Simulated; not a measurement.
# ScB2P3: what a guessed cell relaxes into, part 3 of 4

The task: take a trial cell of ScB2P3 to zero force and stress.

DFT PBE, scalar-relativistic, plane waves, PAW. The steps go on from the part before.

### 4 Spin check on a coarse mesh

Input file input.yaml:

```yaml
crystal:
  lattice:
    - [5.3332152117, 0.0, 0.0]
    - [-2.6666076058, 4.6186998571, 0.0]
    - [0.0, 0.0, 3.0100874801]
  atoms:
    - { symbol: Sc, position: [0.0, 0.0, 0.0], spin: 1.0 }
    - { symbol: B, position: [0.6666666667, 0.3333333333, 0.0] }
    - { symbol: B, position: [0.3333333333, 0.6666666667, 0.0] }
    - { symbol: P, position: [0.0, 0.5, 0.5] }
    - { symbol: P, position: [0.5, 0.0, 0.5] }
    - { symbol: P, position: [0.5, 0.5, 0.5] }
basis:
  ecutwfc: 420
kpoints:
  mp_grid: { grid: [6, 6, 6] }
hamiltonian:
  xc: pbe
scf:
  occupations: { method: gaussian, width: 0.1 }
  lower_state_search: "off"
output:
  forces: true
  stress: true
  eigenvalues: true
  populations: true
magnetization:
  spin_polarized: true
```

Run with:

```
$ dft run input.yaml --threads 1 --pin off --max-ram 2560MiB --backend cpu --events-out ev --progress --plain --runs-dir out
```

The program printed, cut to the lines that bear on the results:

```text
[...]
SCF converged after 16 iterations
Magnetization: -0.0000 μB (16.0000 up, 16.0000 down)
Absolute magnetization: 0.0000 μB (∫|ρ↑−ρ↓|, with the PAW one-centre terms)
Spin contamination: 0.0000 ħ² per cell (⟨S²⟩ above its minimum at these occupations)
[...]
        0.000000       0.000000       0.171015
  P = ⅓ Tr σ = 0.1414 GPa (1.414 kbar)
--- Band table (eV; the first three rows and the last of 56) ---
[... band rows left out ...]
[...]
--- Löwdin populations: 6 sites ---
  site symbol       q [e]    m [muB]
     0     Sc     10.4107    -0.0000
     1      B      3.7873    -0.0000
     2      B      3.7873    -0.0000
     3      P      4.5110    -0.0000
     4      P      4.5110    -0.0000
     5      P      4.5110    -0.0000
  spilling = 0.015054 (of n_electrons = 32.000000)
```

It took 27 s on 1 thread of Intel Xeon at 2.50GHz (Skylake/Cascade Lake), shared host; peak memory 0.42 GiB.

By site:

```
atom  Löwdin electrons
 Sc1             10.41
  B2              3.79
  B3              3.79
  P4              4.51
  P5              4.51
  P6              4.51
```

The Löwdin counts miss 0.48 of the 32 electrons, which the atomic orbitals do not span, so they are no charges.

The same cell is solved with trial moments on Sc. The largest site moment that stays is 0.00 μB and the cell's total 0.00 μB. The workflow keeps spin only above 0.25 μB on a site, so the next run goes without spin.

### 5 Relaxation on the finer mesh

The end of the coarse run is made exact in the group found at a tolerance of 0.06 Å and reduced to its primitive cell.

Input file input.yaml:

```yaml
crystal:
  lattice:
    - [5.3332152117, 0.0, 0.0]
    - [-2.6666076058, 4.6186998571, 0.0]
    - [0.0, 0.0, 3.0100874801]
  atoms:
    - { symbol: Sc, position: [0.0, 0.0, 0.0] }
    - { symbol: B, position: [0.6666666667, 0.3333333333, 0.0] }
    - { symbol: B, position: [0.3333333333, 0.6666666667, 0.0] }
    - { symbol: P, position: [0.0, 0.5, 0.5] }
    - { symbol: P, position: [0.5, 0.0, 0.5] }
    - { symbol: P, position: [0.5, 0.5, 0.5] }
basis:
  ecutwfc: 420
kpoints:
  mp_grid: { grid: [12, 12, 12] }
hamiltonian:
  xc: pbe
scf:
  occupations: { method: gaussian, width: 0.1 }
output:
  forces: true
  stress: true
  eigenvalues: true
relax:
  adjacent_minimum: "off"
  f_tol: 0.01
  max_steps: 80
  cell: { stress_tol: 0.05 }
```

Run with:

```
$ dft run input.yaml --threads 1 --pin off --max-ram 2560MiB --backend cpu --events-out ev --progress --plain --runs-dir out
```

The program printed:

```text
Warning: RAYON_NUM_THREADS=1 ignored (pool sized by the plan → 1); use --threads N
Engine: dft, x86_64-unknown-linux-gnu
Pseudopotentials: kind: paw
Pseudopotential: Sc, paw, valence charge 11, recommended cutoff 420 eV (normal), Sc.paw
Pseudopotential: B, paw, valence charge 3, recommended cutoff 420 eV (normal), B.paw
Pseudopotential: P, paw, valence charge 5, recommended cutoff 420 eV (normal), P.paw
Functional definition: PBE
  parameter kappa = 0.804
  parameter beta = 0.06672455060314922
  exchange = pbe_x(kappa = kappa, mu = beta*pi^2/3)
  correlation = pbe_c(beta = beta)
Crystal: 6 atoms, lattice volume = 74.146 Å³
Basis set: ecut = 420 eV, 1457 PW (Γ), exchange–correlation on 72×72×48 points (8 copies of the dense FFT grid, shifted against one another)
Bands: 22, of which v1, the nominal top of the filled ones, is band 16 counted from 1 (15 counted from 0)
Symmetry: 24 space group operations
Space group: P6/mmm (ITA 191), of the structure as read, at distance tolerance 4.2e-5 Å
k-points: 133 of 1728
Non-local potential: Sc, projectors of the file, l = 0: 3, l = 1: 2, l = 2: 3, l = 3: 1
Non-local potential: B, projectors of the file, l = 0: 2, l = 1: 2, l = 2: 1
Non-local potential: P, projectors of the file, l = 0: 2, l = 1: 2, l = 2: 2
PAW form: soft (Blöchl's): semilocal exchange-correlation on the pseudo side does not see the compensation charge
PAW one-centre angular grid: Sc, 590 points (default); XC on 64 Gauss nodes
PAW one-centre angular grid: B, 110 points (default); XC on 64 Gauss nodes
PAW one-centre angular grid: P, 110 points (default); XC on 64 Gauss nodes
Initial density: superposition of atomic densities (neutral atoms: chi_scale 0, normalization atom), corrected by the library's trained network
Initial wavefunctions: pseudopotential atomic-orbital guess
Functional: x = pbe(κ = 0.804, μ = 0.2195149727645171), c = pbe(β = 0.06672455060314922)
SCF iter   1: F=—  HF=-4712.489200 eV  |F-HF|=—  |Δ(HF+E_count)|=         —  Δρ=1.08e-2  dr2=3.32e-1  ethr=1.77e-3  ⟨swp⟩=5.3  Hψ=14419  notcnv=0
preconditioner: auto → Kerker (q_TF=auto, 2.372 Å⁻¹)  [metal: Δε(μ)=0.006 eV  Ē_g=8.025 eV  σ=0.100 eV  W_gap=0.04  n_scr=14 (ndim 8)  ℏωp=21.1 eV  f_vac=0.000  D(μ)=3.29/eV (n_scr^D=32)]
SCF iter   2: F=—  HF=-4712.455995 eV  |F-HF|=—  |Δ(HF+E_count)|=   3.32e-2  Δρ=5.59e-3  dr2=9.34e-2  ethr=1.04e-3  ⟨swp⟩=1.1  Hψ=4016  notcnv=0  defer=5
SCF iter   3: F=—  HF=-4712.441213 eV  |F-HF|=—  |Δ(HF+E_count)|=   1.48e-2  Δρ=8.29e-4  dr2=1.30e-3  ethr=2.92e-4  ⟨swp⟩=1.9  Hψ=3020  notcnv=0  defer=10
SCF iter   4: F=—  HF=-4712.440990 eV  |F-HF|=—  |Δ(HF+E_count)|=   2.23e-4  Δρ=2.14e-4  dr2=2.73e-5  ethr=4.08e-6  ⟨swp⟩=2.5  Hψ=4044  notcnv=0  defer=11
SCF iter   5: F=—  HF=-4712.441023 eV  |F-HF|=—  |Δ(HF+E_count)|=   3.24e-5  Δρ=3.18e-5  dr2=6.95e-7  ethr=8.53e-8  ⟨swp⟩=1.8  Hψ=3913  notcnv=0  defer=105
SCF iter   6: F=-4712.441023 eV  HF=-4712.441023 eV  |F-HF|=2.40e-8  |Δ(HF+E_count)|=   6.38e-8  Δρ=6.97e-6  dr2=4.56e-8  ethr=3.13e-10  ⟨swp⟩=8.0  Hψ=13527  notcnv=0
SCF 1 converged in 6 iterations: F = -4712.441023 eV  dr2 = 4.56e-8
relax step   1: F+E_penalty+E_count = -4712.44102257 eV  Δ(F+E_penalty+E_count) = +0.000e0 eV  max|allowed force component| = 8.481e-17 eV/Å  Δτ_max = 0.0000 Å  P = +0.059 GPa  Ω = 74.146 Å³  (6 SCF iters, dr2 threshold 1.00e-7 eV, accepted)
Crystal: 6 atoms, lattice volume = 74.586 Å³
Basis set: ecut = 420 eV, 1455 PW (Γ), exchange–correlation on 72×72×48 points (8 copies of the dense FFT grid, shifted against one another)
Initial density: handed on by an earlier stage of this run
Initial wavefunctions: those handed on with the density
iter 1 solved again at ethr=3.75e-5 eV; its pass at ethr=3.10e-3 eV (dr2=1.20e-2 eV) is discarded
SCF iter   1: F=—  HF=-4712.456638 eV  |F-HF|=—  |Δ(HF+E_count)|=         —  Δρ=2.45e-3  dr2=1.11e-2  ethr=3.75e-5  ⟨swp⟩=1.1  Hψ=17339  notcnv=0
preconditioner: auto → Kerker (q_TF=auto, 2.369 Å⁻¹)  [metal: Δε(μ)=0.001 eV  Ē_g=8.115 eV  σ=0.100 eV  W_gap=0.01  n_scr=14 (ndim 8)  ℏωp=21.1 eV  f_vac=0.000  D(μ)=2.80/eV (n_scr^D=26)]
SCF iter   2: F=—  HF=-4712.455491 eV  |F-HF|=—  |Δ(HF+E_count)|=   1.15e-3  Δρ=1.38e-3  dr2=3.37e-3  ethr=3.45e-5  ⟨swp⟩=1.0  Hψ=2929  notcnv=0
SCF iter   3: F=—  HF=-4712.454918 eV  |F-HF|=—  |Δ(HF+E_count)|=   5.73e-4  Δρ=1.88e-4  dr2=3.42e-5  ethr=1.05e-5  ⟨swp⟩=1.7  Hψ=3139  notcnv=0
SCF iter   4: F=—  HF=-4712.454940 eV  |F-HF|=—  |Δ(HF+E_count)|=   2.18e-5  Δρ=4.33e-5  dr2=1.22e-6  ethr=1.07e-7  ⟨swp⟩=2.5  Hψ=4795  notcnv=0
iter 5 did not close the SCF: its close was put off for the readings that it lacked (scf_convergence_deferred on its scf_iter line)
SCF iter   5: F=-4712.454940 eV  HF=-4712.454940 eV  |F-HF|=6.65e-10  |Δ(HF+E_count)|=   2.01e-7  Δρ=7.24e-6  dr2=3.22e-8  ethr=3.80e-9  ⟨swp⟩=2.2  Hψ=4926  notcnv=0
SCF iter   6: F=-4712.454940 eV  HF=-4712.454940 eV  |F-HF|=6.73e-11  |Δ(HF+E_count)|=   7.63e-9  Δρ=1.30e-6  dr2=1.26e-9  ethr=1.01e-10  ⟨swp⟩=1.7  Hψ=8746  notcnv=0
SCF 2 converged in 6 iterations: F = -4712.454940 eV  dr2 = 1.26e-9
relax step   2: F+E_penalty+E_count = -4712.45493979 eV  Δ(F+E_penalty+E_count) = -1.392e-2 eV  max|allowed force component| = 5.011e-17 eV/Å  Δτ_max = 0.0000 Å  P = +0.588 GPa  Ω = 74.586 Å³  energy of the carried Pulay correction = -2.431e-4 eV  (6 SCF iters, dr2 threshold 6.00e-7 eV, accepted)
Crystal: 6 atoms, lattice volume = 74.572 Å³
iter 1 solved again at ethr=2.13e-6 eV; its pass at ethr=3.10e-3 eV (dr2=6.81e-4 eV) is discarded
SCF iter   1: F=—  HF=-4712.457758 eV  |F-HF|=—  |Δ(HF+E_count)|=         —  Δρ=6.66e-4  dr2=7.15e-4  ethr=2.13e-6  ⟨swp⟩=2.0  Hψ=16887  notcnv=0
preconditioner: auto → Kerker (q_TF=auto, 2.369 Å⁻¹)  [metal: Δε(μ)=0.009 eV  Ē_g=8.100 eV  σ=0.100 eV  W_gap=0.05  n_scr=14 (ndim 8)  ℏωp=21.1 eV  f_vac=0.000  D(μ)=3.07/eV (n_scr^D=32)]
SCF iter   2: F=—  HF=-4712.457678 eV  |F-HF|=—  |Δ(HF+E_count)|=   8.03e-5  Δρ=3.74e-4  dr2=2.15e-4  ethr=2.13e-6  ⟨swp⟩=1.0  Hψ=2932  notcnv=0
SCF iter   3: F=—  HF=-4712.457668 eV  |F-HF|=—  |Δ(HF+E_count)|=   9.68e-6  Δρ=5.33e-5  dr2=3.28e-6  ethr=6.72e-7  ⟨swp⟩=1.7  Hψ=3275  notcnv=0
iter 4 did not close the SCF: its close was put off for the readings that it lacked (scf_convergence_deferred on its scf_iter line)
SCF iter   4: F=-4712.457667 eV  HF=-4712.457667 eV  |F-HF|=1.68e-9  |Δ(HF+E_count)|=   1.15e-6  Δρ=1.31e-5  dr2=1.09e-7  ethr=1.02e-8  ⟨swp⟩=2.6  Hψ=4314  notcnv=0
iter 5 did not close the SCF: its close was put off for the readings that it lacked (scf_convergence_deferred on its scf_iter line)
SCF iter   5: F=-4712.457667 eV  HF=-4712.457667 eV  |F-HF|=5.65e-10  |Δ(HF+E_count)|=   1.65e-8  Δρ=2.10e-6  dr2=2.58e-9  ethr=3.40e-10  ⟨swp⟩=2.7  Hψ=5134  notcnv=0
SCF iter   6: F=-4712.457667 eV  HF=-4712.457667 eV  |F-HF|=6.64e-11  |Δ(HF+E_count)|=  1.37e-10  Δρ=4.87e-7  dr2=2.04e-10  ethr=8.05e-12  ⟨swp⟩=1.1  Hψ=8253  notcnv=0
SCF 3 converged in 6 iterations: F = -4712.457667 eV  dr2 = 2.04e-10
relax step   3: F+E_penalty+E_count = -4712.45766732 eV  Δ(F+E_penalty+E_count) = -2.728e-3 eV  max|allowed force component| = 8.095e-17 eV/Å  Δτ_max = 0.0000 Å  P = +0.262 GPa  Ω = 74.572 Å³  energy of the carried Pulay correction = -2.293e-4 eV  (6 SCF iters, dr2 threshold 6.00e-7 eV, accepted)
Crystal: 6 atoms, lattice volume = 74.787 Å³
iter 1 solved again at ethr=3.93e-7 eV; its pass at ethr=3.10e-3 eV (dr2=1.26e-4 eV) is discarded
SCF iter   1: F=—  HF=-4712.457697 eV  |F-HF|=—  |Δ(HF+E_count)|=         —  Δρ=2.94e-4  dr2=1.22e-4  ethr=3.93e-7  ⟨swp⟩=2.7  Hψ=16248  notcnv=0
preconditioner: auto → Kerker (q_TF=auto, 2.368 Å⁻¹)  [metal: Δε(μ)=0.011 eV  Ē_g=8.090 eV  σ=0.100 eV  W_gap=0.06  n_scr=14 (ndim 8)  ℏωp=21.0 eV  f_vac=0.000  D(μ)=3.02/eV (n_scr^D=32)]
SCF iter   2: F=—  HF=-4712.457706 eV  |F-HF|=—  |Δ(HF+E_count)|=   9.22e-6  Δρ=1.44e-4  dr2=3.06e-5  ethr=3.82e-7  ⟨swp⟩=1.2  Hψ=3010  notcnv=0
SCF iter   3: F=—  HF=-4712.457699 eV  |F-HF|=—  |Δ(HF+E_count)|=   7.52e-6  Δρ=1.98e-5  dr2=3.92e-7  ethr=9.56e-8  ⟨swp⟩=2.5  Hψ=4310  notcnv=0
iter 4 did not close the SCF: its close was put off for the readings that it lacked (scf_convergence_deferred on its scf_iter line)
SCF iter   4: F=-4712.457699 eV  HF=-4712.457699 eV  |F-HF|=8.07e-9  |Δ(HF+E_count)|=   3.20e-8  Δρ=4.42e-6  dr2=1.57e-8  ethr=1.22e-9  ⟨swp⟩=2.3  Hψ=4407  notcnv=0
iter 5 did not close the SCF: its close was put off for the readings that it lacked (scf_convergence_deferred on its scf_iter line)
SCF iter   5: F=-4712.457699 eV  HF=-4712.457699 eV  |F-HF|=1.10e-10  |Δ(HF+E_count)|=   1.83e-9  Δρ=6.44e-7  dr2=3.57e-10  ethr=4.92e-11  ⟨swp⟩=2.0  Hψ=4320  notcnv=0
SCF iter   6: F=-4712.457699 eV  HF=-4712.457699 eV  |F-HF|=0.00e0  |Δ(HF+E_count)|=  1.91e-11  Δρ=9.67e-8  dr2=5.20e-12  ethr=1.11e-12  ⟨swp⟩=1.0  Hψ=8325  notcnv=0
SCF 4 converged in 6 iterations: F = -4712.457699 eV  dr2 = 5.20e-12
relax step   4: F+E_penalty+E_count = -4712.45769892 eV  Δ(F+E_penalty+E_count) = -3.160e-5 eV  max|allowed force component| = 7.787e-17 eV/Å  Δτ_max = 0.0000 Å  P = -0.066 GPa  Ω = 74.787 Å³  energy of the carried Pulay correction = -3.365e-4 eV  (6 SCF iters, dr2 threshold 1.92e-7 eV, accepted)
Crystal: 6 atoms, lattice volume = 74.747 Å³
iter 1 solved again at ethr=1.24e-8 eV; its pass at ethr=3.10e-3 eV (dr2=3.98e-6 eV) is discarded
SCF iter   1: F=—  HF=-4712.457697 eV  |F-HF|=—  |Δ(HF+E_count)|=         —  Δρ=5.49e-5  dr2=3.92e-6  ethr=1.24e-8  ⟨swp⟩=2.5  Hψ=16112  notcnv=0
preconditioner: auto → Kerker (q_TF=auto, 2.369 Å⁻¹)  [metal: Δε(μ)=0.003 eV  Ē_g=8.091 eV  σ=0.100 eV  W_gap=0.02  n_scr=14 (ndim 8)  ℏωp=21.0 eV  f_vac=0.000  D(μ)=3.03/eV (n_scr^D=32)]
SCF iter   2: F=—  HF=-4712.457728 eV  |F-HF|=—  |Δ(HF+E_count)|=   3.02e-5  Δρ=2.71e-5  dr2=9.84e-7  ethr=1.22e-8  ⟨swp⟩=1.3  Hψ=3156  notcnv=0
iter 3 did not close the SCF: its close was put off for the readings that it lacked (scf_convergence_deferred on its scf_iter line)
SCF iter   3: F=-4712.457727 eV  HF=-4712.457727 eV  |F-HF|=4.13e-9  |Δ(HF+E_count)|=   2.64e-7  Δρ=3.52e-6  dr2=1.00e-8  ethr=3.07e-9  ⟨swp⟩=2.2  Hψ=4228  notcnv=0
iter 4 did not close the SCF: its close was put off for the readings that it lacked (scf_convergence_deferred on its scf_iter line)
SCF iter   4: F=-4712.457727 eV  HF=-4712.457727 eV  |F-HF|=2.02e-10  |Δ(HF+E_count)|=  1.46e-10  Δρ=7.48e-7  dr2=4.52e-10  ethr=3.14e-11  ⟨swp⟩=2.2  Hψ=4454  notcnv=0
iter 5 did not close the SCF: its close was put off for the readings that it lacked (scf_convergence_deferred on its scf_iter line)
SCF iter   5: F=-4712.457727 eV  HF=-4712.457727 eV  |F-HF|=3.64e-12  |Δ(HF+E_count)|=  4.18e-11  Δρ=1.21e-7  dr2=1.20e-11  ethr=1.41e-12  ⟨swp⟩=2.0  Hψ=4352  notcnv=0
SCF iter   6: F=-4712.457727 eV  HF=-4712.457727 eV  |F-HF|=9.09e-13  |Δ(HF+E_count)|=  9.09e-13  Δρ=1.96e-8  dr2=3.13e-13  ethr=1.00e-12  ⟨swp⟩=1.0  Hψ=6384  notcnv=0
SCF 5 converged in 6 iterations: F = -4712.457727 eV  dr2 = 3.13e-13
relax step   5: F+E_penalty+E_count = -4712.45772734 eV  Δ(F+E_penalty+E_count) = -2.841e-5 eV  max|allowed force component| = 1.241e-16 eV/Å  Δτ_max = 0.0000 Å  P = -0.000 GPa  Ω = 74.747 Å³  energy of the carried Pulay correction = -3.163e-4 eV  (6 SCF iters, dr2 threshold 1.63e-8 eV, accepted)
Basis set: ecut = 420 eV, 1455 PW (Γ), exchange–correlation on 72×72×40 points (8 copies of the dense FFT grid, shifted against one another)
Initial wavefunctions: pseudopotential atomic-orbital guess (no wavefunctions were taken with the density)
iter 1 solved again at ethr=4.35e-7 eV; its pass at ethr=3.10e-3 eV (dr2=1.39e-4 eV) is discarded
SCF iter   1: F=—  HF=-4712.458102 eV  |F-HF|=—  |Δ(HF+E_count)|=         —  Δρ=2.91e-5  dr2=6.65e-8  ethr=4.35e-7  ⟨swp⟩=2.8  Hψ=21358  notcnv=0
eigensolver tolerance schedule: the retry pair's looser diagonalisation over-reported the residual by 2092.98 of it (diagonalisation noise at 0.42 of the residual, at the tolerance the schedule requests for it); recorded, not acted on — ethr = c·dr2/N_el stays at c = 1.0e-1
preconditioner: auto → Kerker (q_TF=auto, 2.369 Å⁻¹)  [metal: Δε(μ)=0.002 eV  Ē_g=8.091 eV  σ=0.100 eV  W_gap=0.01  n_scr=14 (ndim 8)  ℏωp=21.0 eV  f_vac=0.000  D(μ)=3.03/eV (n_scr^D=32)]
SCF iter   2: F=—  HF=-4712.458129 eV  |F-HF|=—  |Δ(HF+E_count)|=   2.74e-5  Δρ=1.58e-5  dr2=1.96e-8  ethr=2.08e-10  ⟨swp⟩=2.7  Hψ=5101  notcnv=0
SCF iter   3: F=—  HF=-4712.458129 eV  |F-HF|=—  |Δ(HF+E_count)|=   1.56e-7  Δρ=9.29e-7  dr2=6.02e-10  ethr=6.11e-11  ⟨swp⟩=2.0  Hψ=4520  notcnv=0
iter 4 did not close the SCF: its close was put off for the readings that it lacked (scf_convergence_deferred on its scf_iter line)
SCF iter   4: F=-4712.458129 eV  HF=-4712.458129 eV  |F-HF|=9.09e-13  |Δ(HF+E_count)|=  1.15e-10  Δρ=2.65e-7  dr2=2.95e-11  ethr=1.88e-12  ⟨swp⟩=2.9  Hψ=5122  notcnv=0
iter 5 did not close the SCF: its close was put off for the readings that it lacked (scf_convergence_deferred on its scf_iter line)
SCF iter   5: F=-4712.458129 eV  HF=-4712.458129 eV  |F-HF|=9.09e-13  |Δ(HF+E_count)|=  1.09e-11  Δρ=4.17e-8  dr2=7.55e-13  ethr=1.00e-12  ⟨swp⟩=1.0  Hψ=2926  notcnv=0
iter 6 did not close the SCF: its close was put off for the readings that it lacked (scf_convergence_deferred on its scf_iter line)
SCF iter   6: F=-4712.458129 eV  HF=-4712.458129 eV  |F-HF|=0.00e0  |Δ(HF+E_count)|=  9.09e-13  Δρ=1.10e-8  dr2=8.45e-14  ethr=1.00e-12  ⟨swp⟩=1.0  Hψ=2926  notcnv=0
iter 7 did not close the SCF: its close was put off for the readings that it lacked (scf_convergence_deferred on its scf_iter line)
SCF iter   7: F=-4712.458129 eV  HF=-4712.458129 eV  |F-HF|=0.00e0  |Δ(HF+E_count)|=    0.00e0  Δρ=2.35e-9  dr2=1.95e-15  ethr=1.00e-12  ⟨swp⟩=1.0  Hψ=2926  notcnv=0
SCF iter   8: F=-4712.458129 eV  HF=-4712.458129 eV  |F-HF|=9.09e-13  |Δ(HF+E_count)|=    0.00e0  Δρ=3.66e-10  dr2=7.40e-17  ethr=1.00e-12  ⟨swp⟩=1.0  Hψ=6384  notcnv=0
SCF 6 converged in 8 iterations: F = -4712.458129 eV  dr2 = 7.40e-17
relax step   6: F+E_penalty+E_count = -4712.45812924 eV  Δ(F+E_penalty+E_count) = -4.019e-4 eV  max|allowed force component| = 1.380e-16 eV/Å  Δτ_max = 0.0000 Å  P = +0.007 GPa  Ω = 74.747 Å³  stress off target by 1.48e-2 GPa  SCF on the basis re-selected at this cell (its energy is not comparable with the rows above)  (8 SCF iters)
basis re-selected at this cell: Δ(F+E_penalty+E_count) = -4.019e-4 eV, ΔP = +0.007 GPa vs the last step (what re-selecting the basis moved, of the pressure what is left beyond the Pulay correction that the steps carried, after the strain that the cell walked since its last selection, with what the two solves' SCF thresholds leave and, on support functions, any second-order correction that the steps lacked; it is no measure of the basis error at this ecutwfc). The dense FFT grid was sized anew with the basis: this SCF ran on 36×36×20 points, the steps before it on 36×36×24, so part of this shift can come from that change (see relax.cell in the input reference). This SCF's stress stands 1.48e-2 GPa from its target on what of the cell is left free (relax.cell.stress_tol is 5.00e-2 GPa) and its largest allowed force component is 1.38e-16 eV/Å (relax.f_tol is 1.00e-2 eV/Å): within both
SCF converged after 8 iterations
Free energy (F): -4712.458129 eV
Harris-Foulkes:  -4712.458129 eV  (|F-HF|=9.09e-13)
Internal energy: -4712.442978 eV  (E = F + TS)
E sigma→0 (E₀):  -4712.450554 eV
Entropy (-TS):   -0.015151 eV (-2.525 meV/atom)
Fermi energy:    11.913394 eV
--- Per-component energies (eV) ---
  E_band       = -37.212003
  E_kinetic    = 573.573775
  E_local      = -890.499420  (includes V_loc(G=0)·N_el)
  E_nonlocal   = 206.643105
  E_hartree    = 304.736509
  E_xc         = -356.454573
  E_vxc        = -392.710255  (∫ρ·V_xc dr)
  E_paw        = -2820.103113  (= ΣΔE_a)
  E_vpaw       = -143.692242  (= ΣTr[D̂ρ^β])
  E_aug_tail   = 0.000016  (compensation charges beyond the density's cutoff)
  E_ewald      = -1730.339277
  E_smearing   = -0.015151  (= −TS)
  E_closure    = -0.000000  (closes the sum)
  Σ components = -4712.458129   (vs F -4712.458129, Δ=0.00e0)
--- Forces (eV/Å), atoms counted from 1 ---
  atom   1  Sc    -0.00000000     0.00000000     0.00000000
  atom   2  B      0.00000000     0.00000000     0.00000000
  atom   3  B     -0.00000000    -0.00000000     0.00000000
  atom   4  P      0.00000000     0.00000000     0.00000000
  atom   5  P     -0.00000000     0.00000000     0.00000000
  atom   6  P      0.00000000     0.00000000     0.00000000
  max |Σ_I F_I| component: 5.55e-17 eV/Å
--- Stress (GPa, compression-positive) ---
        0.014791       0.000000      -0.000000
        0.000000       0.014791       0.000000
       -0.000000       0.000000      -0.008296
  P = ⅓ Tr σ = 0.0071 GPa (0.071 kbar)
--- Band table (eV; the first three rows and the last of 133) ---
  k-point 0: bands = ["-37.9169", "-16.6059", "-16.6059", "-16.2063", "-4.3146", "0.5869", "0.5869", "0.8535", "5.3606", "5.3606", "8.6720", "9.6536", "12.2730", "12.8914", "12.9880", "12.9880", "13.7224", "13.7224", "14.1854", "14.2240", "14.2530", "14.2530"]
  k-point 1: bands = ["-37.9130", "-16.6018", "-16.6018", "-16.2398", "-4.2161", "0.6937", "0.6937", "0.9374", "5.4411", "5.4411", "7.7663", "9.9134", "11.6400", "12.8922", "12.8922", "12.9776", "12.9776", "13.1096", "13.8650", "13.8650", "14.2936", "14.5778"]
  k-point 2: bands = ["-37.9025", "-16.5907", "-16.5907", "-16.3304", "-3.9241", "1.0129", "1.0129", "1.1857", "5.6768", "5.6768", "6.1266", "10.3062", "10.4064", "11.1343", "11.1343", "12.5941", "12.5941", "13.4594", "13.9496", "13.9496", "14.4941", "14.7923"]
  k-point 132: bands = ["-37.8591", "-16.6891", "-16.5465", "-16.5465", "-0.5046", "-0.5046", "2.4457", "2.4457", "3.1003", "5.0725", "7.4458", "7.4458", "9.6285", "9.6304", "9.6304", "12.0946", "12.0946", "12.7164", "12.8979", "13.0940", "13.6316", "13.6316"]
--- Relaxed structure (5 steps of the walk, 5 accepted, 1 SCFs on fresh bases) ---
  F+E_penalty+E_count = -4712.45812924 eV   max|allowed force component| = 1.380e-16 eV/Å   (the final SCF, on the basis selected at the relaxed cell)
  cell:  # Å, volume = 74.7467 Å³
    - [5.3834658760527585, -2.913957524386277e-11, 0.0]
    - [-2.6917329380011434, 4.662218209082907, 0.0]
    - [0.0, 0.0, 2.978086657804232]
  atoms:
    - { symbol: Sc, position: [3.866129971809645e-36, -6.044838980714261e-36, 0.0] }
    - { symbol: B, position: [0.6666666666666667, 0.33333333333333337, 0.0] }
    - { symbol: B, position: [0.33333333333333326, 0.6666666666666669, 0.0] }
    - { symbol: P, position: [0.0, 0.5000000000000001, 0.5] }
    - { symbol: P, position: [0.5, -8.077935669463161e-28, 0.5] }
    - { symbol: P, position: [0.5, 0.5000000000000001, 0.5] }
```

Wall time 2.9 min (1 thread of Intel Xeon at 2.50GHz (Skylake/Cascade Lake), shared host); peak memory 0.52 GiB.

Relaxation path:

| step | E - E(step 1) (eV/cell) | largest force component (eV/Å) | pressure (GPa) | volume (Å³) |
| --- | --- | --- | --- | --- |
| 1 | 0.0000 | 0.0000 | 0.06 | 74.15 |
| 2 | -0.0139 | 0.0000 | 0.59 | 74.59 |
| 3 | -0.0166 | 0.0000 | 0.26 | 74.57 |
| 4 | -0.0167 | 0.0000 | -0.07 | 74.79 |
| 5 | -0.0167 | 0.0000 | 0.00 | 74.75 |
| 6 | -0.0171 | 0.0000 | 0.01 | 74.75 |

Step 1 is the start. Step 6 repeats the geometry before it on a plane-wave basis chosen anew for that cell, so its energy need not be comparable with the rows above.

|  | before | after | change |
| --- | --- | --- | --- |
| a (Å) | 5.333 | 5.383 | +0.9 % |
| b (Å) | 5.333 | 5.383 | +0.9 % |
| c (Å) | 3.010 | 2.978 | -1.1 % |
| volume (Å³/atom) | 12.36 | 12.46 | +0.8 % |
| shortest distance (Å) | 2.153 | 2.152 | 0.0 % |
| space group (0.01 Å) | P6/mmm | P6/mmm | same |

The run keeps the 24 symmetry operations of the start, so it could not have lowered the symmetry.

(Part 3 of 4 ends here.)
